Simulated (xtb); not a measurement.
# C2H7BOSi (SMILES B/C=C/O[SiH3]) at 3 levels

We compute a comparison of 3 runs (GFN2-xTB, GFN0-xTB, GFN1-xTB) of C2H7BOSi. 

The results are computed with xtb 6.7.1.

## 1. Starting point

C2H7BOSi: 12 atoms, total charge 0, spin state singlet. As SMILES, `B/C=C/O[SiH3]`. The Si5–H10 distance was set to 2.635 Å, away from the relaxed value. At this shape the atoms don't form one bonded unit as the SMILES string has it.

Bond lengths: B1–C2 1.526 Å, C2–C3 1.342 Å, C3–O4 1.335 Å, O4–Si5 1.633 Å, B1–H6 1.169 Å, B1–H7 1.170 Å, C2–H8 1.084 Å, C3–H9 1.086 Å, Si5–H11 1.464 Å, Si5–H12 1.453 Å. Some angles: B1–C2–C3 122.9°, C2–C3–O4 123.0°, C3–O4–Si5 133.5°, B1–C2–H8 121.6°, C3–C2–H8 115.5°, C2–B1–H6 120.3°, C2–B1–H7 119.6°, C2–C3–H9 121.0°, O4–C3–H9 116.0°, O4–Si5–H11 110.0°.

## 2. Energy and gradient at GFN2-xTB (run 1)

File xtb.inp:

```
$chrg 0
$spin 0
$end
```

File coord:

```
$coord
      0.505078439685      2.953921612257      5.073156864444  b
      0.295564504248      0.229768020041      4.148589460710  c
      1.083618092740     -0.510267627624      1.855047760513  c
      0.900465836741     -2.890472167896      1.040689184367  o
      1.695492514632     -4.306387261294     -1.582723108145  si
     -0.214453679527      3.504701188540      7.088398598268  h
      1.388052971417      4.491591759865      3.751482412881  h
     -0.512746948299     -1.243632542068      5.320786575815  h
      1.916722752042      0.827186037080      0.540403090133  h
     -0.686556398338     -2.236188512315     -5.434568875505  h
      4.423897990628     -4.091865551627     -1.985234772690  h
      0.850482580745     -6.849372809942     -0.984681481485  h
$end
```

Launch:

```bash
$ xtb coord --input xtb.inp --gfn 2 --grad --json > run.log 2> xtb.err
```

What it wrote:

```text
* xtb version 6.7.1
[...]
          :  # basis functions                  33          :
[...]
          :  # electrons                        28          :
[...]
          :  Hamiltonian                  GFN2-xTB          :
[...]
          :  net charge                          0          :
          :  unpaired electrons                  0          :
[...]
   *** convergence criteria satisfied after 15 iterations ***
[...]
         ::                     SUMMARY                     ::
         :::::::::::::::::::::::::::::::::::::::::::::::::::::
         :: total energy             -14.799800420390 Eh    ::
         :: gradient norm              0.055380750147 Eh/a0 ::
         :: HOMO-LUMO gap              1.889701333833 eV    ::
         ::.................................................::
         :: SCC energy               -14.966330365698 Eh    ::
         :: -> isotropic ES            0.050945841483 Eh    ::
         :: -> anisotropic ES          0.004445034542 Eh    ::
         :: -> anisotropic XC          0.002485731416 Eh    ::
         :: -> dispersion             -0.007574300566 Eh    ::
         :: repulsion energy           0.166529945308 Eh    ::
         :: add. restraining           0.000000000000 Eh    ::
         :: total charge              -0.000000000000 e     ::
         :::::::::::::::::::::::::::::::::::::::::::::::::::::
[...]
        14        2.0000           -0.3651444              -9.9361 (HOMO)
        15                         -0.2956991              -8.0464 (LUMO)
[...]
     #   Z          covCN         q      C6AA      α(0)
     1   5 b        2.786     0.220    17.999     7.092
     2   6 c        2.811    -0.137    31.503     9.196
     3   6 c        2.821     0.120    25.354     8.251
     4   8 o        1.625    -0.304    19.100     5.899
     5  14 si       2.665     0.520   174.168    28.982
     6   1 h        0.939    -0.086     5.100     3.531
     7   1 h        0.939    -0.096     5.410     3.636
     8   1 h        0.925     0.050     2.323     2.383
     9   1 h        0.925     0.030     2.592     2.518
    10   1 h        0.000    -0.234    34.384    10.722
    11   1 h        0.918    -0.041     3.879     3.080
    12   1 h        0.921    -0.041     3.882     3.082
[...]
     #   Z sym  total        # sym  WBO       # sym  WBO       # sym  WBO
 ---------------------------------------------------------------------------
     1   5 b    3.227 --     2 c    1.110     6 h    0.982     7 h    0.979
                             3 c    0.102
     2   6 c    3.956 --     3 c    1.744     1 b    1.110     8 h    0.965
     3   6 c    3.923 --     2 c    1.744     4 o    1.098     9 h    0.964
                             1 b    0.102
     4   8 o    2.426 --     5 si   1.102     3 c    1.098
     5  14 si   3.719 --     4 o    1.102    12 h    0.867    11 h    0.867
                            10 h    0.815
     6   1 h    0.992 --     1 b    0.982
     7   1 h    0.991 --     1 b    0.979
     8   1 h    0.998 --     2 c    0.965
     9   1 h    0.999 --     3 c    0.964
    10   1 h    0.939 --     5 si   0.815
[...]
molecular dipole:
                 x           y           z       tot (Debye)
 q only:        0.671      -0.599       0.336
   full:        0.759      -0.711       0.391       2.825
molecular quadrupole (traceless):
[...]
          | TOTAL ENERGY              -14.799800420390 Eh   |
          | GRADIENT NORM               0.055380750147 Eh/α |
          | HOMO-LUMO GAP               1.889701333833 eV   |
           -------------------------------------------------
[...]
```

Standard error:

```text
normal termination of xtb
```

Wall time 0.036 s (1 thread of Intel Xeon 6975P-C (Granite Rapids), shared host).

## 3. Energy and forces at GFN0-xTB (run 2)

File .CHRG:

```
0
```

File .UHF:

```
0
```

File mol.coord:

```
$coord
      0.505078439685      2.953921612257      5.073156864444  b
      0.295564504248      0.229768020041      4.148589460710  c
      1.083618092740     -0.510267627624      1.855047760513  c
      0.900465836741     -2.890472167896      1.040689184367  o
      1.695492514632     -4.306387261294     -1.582723108145  si
     -0.214453679527      3.504701188540      7.088398598268  h
      1.388052971417      4.491591759865      3.751482412881  h
     -0.512746948299     -1.243632542068      5.320786575815  h
      1.916722752042      0.827186037080      0.540403090133  h
     -0.686556398338     -2.236188512315     -5.434568875505  h
      4.423897990628     -4.091865551627     -1.985234772690  h
      0.850482580745     -6.849372809942     -0.984681481485  h
$end
```

Launch:

```bash
$ xtb --gfn 0 --grad -P 1 -- mol.coord > run.log
```

What it wrote:

```text
* xtb version 6.7.1
[...]
          :  # basis functions                  40          :
[...]
          :  # electrons                        28          :
[...]
 Zeroth order Hamiltonian       ...        0 min,  0.000 sec ( 10.993%)
[...]
         ::                     SUMMARY                     ::
         :::::::::::::::::::::::::::::::::::::::::::::::::::::
         :: total energy             -14.483522969750 Eh    ::
         :: gradient norm              0.052310633454 Eh/a0 ::
         :: HOMO-LUMO gap              2.755842216915 eV    ::
         ::.................................................::
         :: H0 energy                -14.560232063029 Eh    ::
         :: repulsion energy           0.179219896648 Eh    ::
         :: electrostat energy        -0.074643267886 Eh    ::
         :: -> Gsolv                   0.000000000000 Eh    ::
         ::    -> Gsasa                0.000000000000 Eh    ::
         ::    -> Gshift               0.000000000000 Eh    ::
         :: dispersion energy         -0.003127856693 Eh    ::
         :: short-range corr.         -0.024739678789 Eh    ::
         :: add. restraining           0.000000000000 Eh    ::
         :: total charge               0.000000000000 e     ::
         :::::::::::::::::::::::::::::::::::::::::::::::::::::
[...]
        14        2.0000           -0.4147302             -11.2854 (HOMO)
        15                         -0.3134549              -8.5295 (LUMO)
[...]
     #   Z          covCN         q      C6AA      α(0)
     1   5 b        2.786    -0.118    40.249    10.343
     2   6 c        2.811    -0.189    34.768     9.630
     3   6 c        2.821     0.171    25.678     8.276
     4   8 o        1.625    -0.539    23.597     6.570
     5  14 si       2.665     0.574   195.709    29.991
     6   1 h        0.939     0.077     2.013     2.218
     7   1 h        0.939     0.074     2.037     2.231
     8   1 h        0.925     0.144     1.435     1.873
     9   1 h        0.925     0.045     2.384     2.415
    10   1 h        0.000    -0.051    10.258     5.856
    11   1 h        0.918    -0.103     5.653     3.719
    12   1 h        0.921    -0.083     5.017     3.503
[...]
     #   Z sym  total        # sym  WBO       # sym  WBO       # sym  WBO
 ---------------------------------------------------------------------------
     1   5 b    2.972 --     2 c    1.064     6 h    0.892     7 h    0.889
     2   6 c    3.844 --     3 c    1.677     1 b    1.064     8 h    0.969
     3   6 c    3.933 --     2 c    1.677     4 o    1.198     9 h    0.961
     4   8 o    2.580 --     3 c    1.198     5 si   1.173
     5  14 si   3.439 --     4 o    1.173    11 h    0.905    12 h    0.896
                            10 h    0.372
     6   1 h    0.888 --     1 b    0.892
     7   1 h    0.884 --     1 b    0.889
     8   1 h    0.996 --     2 c    0.969
     9   1 h    0.988 --     3 c    0.961
    10   1 h    0.398 --     5 si   0.372
    11   1 h    0.944 --     5 si   0.905
    12   1 h    0.939 --     5 si   0.896
[...]
          | TOTAL ENERGY              -14.483522969750 Eh   |
          | GRADIENT NORM               0.052310633454 Eh/α |
          | HOMO-LUMO GAP               2.755842216915 eV   |
           -------------------------------------------------
[...]
```

Standard error:

```text
normal termination of xtb
```

Run time: 0.026 s. Hardware: 1 thread of Intel Xeon 6975P-C (Granite Rapids), shared host.

## 4. Energy and forces at GFN1-xTB (run 3)

File coord:

```
$coord angs
     0.2672760     1.5631480     2.6845990  B
     0.1564060     0.1215880     2.1953390  C
     0.5734260    -0.2700220     0.9816490  C
     0.4765060    -1.5295720     0.5507090  O
     0.8972160    -2.2788420    -0.8375410  Si
    -0.1134840     1.8546080     3.7510190  H
     0.7345260     2.3768480     1.9851990  H
    -0.2713340    -0.6581020     2.8156390  H
     1.0142860     0.4377280     0.2859690  H
    -0.3633100    -1.1833400    -2.8758500  H
     2.3410260    -2.1653220    -1.0505410  H
     0.4500560    -3.6245320    -0.5210710  H
$end
```

Launch:

```bash
$ xtb --json --grad --gfn 1 -- coord > out.txt 2> xtb.err
```

What it wrote:

```text
* xtb version 6.7.1
[...]
          :  # basis functions                  40          :
[...]
          :  # electrons                        28          :
[...]
          :  Hamiltonian                  GFN1-xTB          :
[...]
          :  net charge                          0          :
          :  unpaired electrons                  0          :
[...]
   *** convergence criteria satisfied after 11 iterations ***
[...]
         ::                     SUMMARY                     ::
         :::::::::::::::::::::::::::::::::::::::::::::::::::::
         :: total energy             -15.864278353091 Eh    ::
         :: gradient norm              0.078815801704 Eh/a0 ::
         :: HOMO-LUMO gap              2.358597692604 eV    ::
         ::.................................................::
         :: SCC energy               -16.035595592804 Eh    ::
         :: -> electrostatic           0.032138613439 Eh    ::
         :: repulsion energy           0.175262536042 Eh    ::
         :: dispersion energy         -0.003945296328 Eh    ::
         :: halogen bond corr.         0.000000000000 Eh    ::
         :: add. restraining           0.000000000000 Eh    ::
         :: total charge              -0.000000000000 e     ::
         :::::::::::::::::::::::::::::::::::::::::::::::::::::
[...]
        14        2.0000           -0.3955322             -10.7630 (HOMO)
        15                         -0.3088553              -8.4044 (LUMO)
[...]
     #   Z sym  total        # sym  WBO       # sym  WBO       # sym  WBO
 ---------------------------------------------------------------------------
     1   5 B    3.242 --     2 C    1.143     6 H    0.973     7 H    0.969
                             3 C    0.112
     2   6 C    3.965 --     3 C    1.748     1 B    1.143     8 H    0.969
     3   6 C    3.884 --     2 C    1.748     4 O    1.015     9 H    0.968
                             1 B    0.112
     4   8 O    2.448 --     5 Si   1.298     3 C    1.015
     5  14 Si   4.045 --     4 O    1.298    12 H    0.911    11 H    0.911
                            10 H    0.848
     6   1 H    0.998 --     1 B    0.973
     7   1 H    0.994 --     1 B    0.969
     8   1 H    1.003 --     2 C    0.969
     9   1 H    1.006 --     3 C    0.968
    10   1 H    0.966 --     5 Si   0.848
[...]
          | TOTAL ENERGY              -15.864278353091 Eh   |
          | GRADIENT NORM               0.078815801704 Eh/α |
          | HOMO-LUMO GAP               2.358597692604 eV   |
           -------------------------------------------------
[...]
```

Standard error:

```text
normal termination of xtb
```

Run time: 0.03 s. Hardware: 1 thread of Intel Xeon 6975P-C (Granite Rapids), shared host.

## 5. Overview of the runs

| run | level | energy (Eh) | dipole moment (D) | HOMO energy (eV) | LUMO energy (eV) | wall time |
| --- | --- | --- | --- | --- | --- | --- |
| 1 | GFN2-xTB | -14.799800 | 2.83 | -9.94 | -8.05 | 0.036 s |
| 2 | GFN0-xTB | -14.483523 | 7.22 | -11.29 | -8.53 | 0.026 s |
| 3 | GFN1-xTB | -15.864278 | 2.41 | -10.76 | -8.40 | 0.03 s |

## 6. Summary of results

| quantity | value |
| --- | --- |
| run 3: total energy | -15.86428 Eh |
| run 3: dipole moment | 2.41 D |
| run 3: HOMO energy | -10.76 eV |
| run 3: LUMO energy | -8.40 eV |
| run 3: HOMO–LUMO gap | 2.36 eV |
| run 3: dispersion energy | -10.36 kJ/mol |
| run 3: largest force on an atom | 2.897 eV/Å |

What this shows: The dipole moment runs from 2.41 D (GFN1-xTB) to 7.22 D (GFN0-xTB). The HOMO–LUMO gap runs from 1.89 eV (GFN2-xTB) to 2.76 eV (GFN0-xTB). All runs together took 0.092 s, the longest 0.036 s.
